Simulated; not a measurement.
# CH3BrFGaO: single point in a Gaussian basis, by script

A script is to give a single point in a Gaussian basis; the system is CH3BrFGaO. SMILES: [OH][Ga]([F])[CH2]Br.

All numbers are computed with an electronic-structure code through its Python package. Level of theory: B3LYP+D3(BJ)/def2-SVPD.

### 1 The system

Bond lengths: O1–Ga2 1.531 Å, Ga2–F3 1.375 Å, Ga2–C4 1.823 Å, C4–Br5 1.936 Å, O1–H6 1.059 Å, C4–H7 1.094 Å, C4–H8 1.138 Å. Angles: O1–Ga2–F3 103.2°, O1–Ga2–C4 146.7°, F3–Ga2–C4 102.5°, Ga2–O1–H6 100.9°, Ga2–C4–Br5 106.4°, Ga2–C4–H7 138.8°, Ga2–C4–H8 79.4°, Br5–C4–H7 110.1°, Br5–C4–H8 106.3°, H7–C4–H8 107.5°.

No structure file is read: the coordinates are typed or built in the script.

### 2 Script

Input file energy.py:

```python
'''Single point of CH3BrFGaO in a Gaussian basis.'''

import sys

import dft as az
from ase import Atoms

atoms = Atoms(['O', 'Ga', 'F', 'C', 'Br', 'H', 'H', 'H'], positions=[
    (-0.1843, 0.8145, 1.8989),
    (0.2568, -0.1228, 0.7717),
    (1.5989, -0.2956, 1.0129),
    (0.1134, -0.5563, -0.993),
    (-0.2131, 1.1018, -1.9369),
    (-1.0669, 1.2268, 1.4837),
    (0.4845, -1.3166, -1.6858),
    (-0.8972, -0.9088, -0.6073),
])
ch3brfgao = az.Crystal.molecule_from_ase(atoms)

calculation = ch3brfgao.calculation()
calculation = calculation.basis(gaussian='def2-SVPD')
calculation = calculation.functional('B3LYP', dispersion='d3bj')
try:
    data = calculation.run().report
except az.DftError as error:
    sys.exit(f'{type(error).__name__}: {error}')

print('reference energy %16.6f eV' % data['reference_energy_ev'])
print('total energy     %16.6f eV' % data['free_energy_ev'])
print('occupied orbitals outside the frozen core (up, down):', data['n_occupied'], ' frozen:', data['n_frozen'], ' virtual:', data['n_virtual'])

field = data['mean_field']
print('<S^2> =', round(abs(field['state']['spin_squared']), 4), ' all-electron relativity setting:', field['relativity'])
print('passes:', field['passes'])
if 'symmetry' in field:
    print('occupied orbitals by irrep:', field['symmetry']['occupied'])
```

### 3 Launch

On the command line:

```
python energy.py
```

What it wrote:

```text
reference energy   -128250.916997 eV
total energy       -128251.244982 eV
occupied orbitals outside the frozen core (up, down): [46, 46]  frozen: 0  virtual: [123, 123]
<S^2> = 0.0  all-electron relativity setting: none
passes: {'evaluations': 16, 'products': 16}
occupied orbitals by irrep: [{'A': 46}, {'A': 46}]
```

Wall time 10 s (1 thread of Arm Neoverse V2, shared host); peak memory 0.55 GiB.

### 4 Size and end state of the run

From the engine's report, whether the script printed it or not:

```
             item          value
SCF cycles in all             18
         orbitals            169
total energy (eV)  -128251.24498
```

### 5 What came out

| quantity | value |
| --- | --- |
| total energy | -128251.2450 eV |

In words: The run converged in 18 cycles with 169 orbitals. The geometry is a force-field or estimated start, not a minimum of this method, and the basis set is short of its limit. Total less reference energy is the dispersion correction. b3lyp holds the VWN-RPA fit, as in Gaussian; the form of ORCA and Turbomole is b3lyp5.
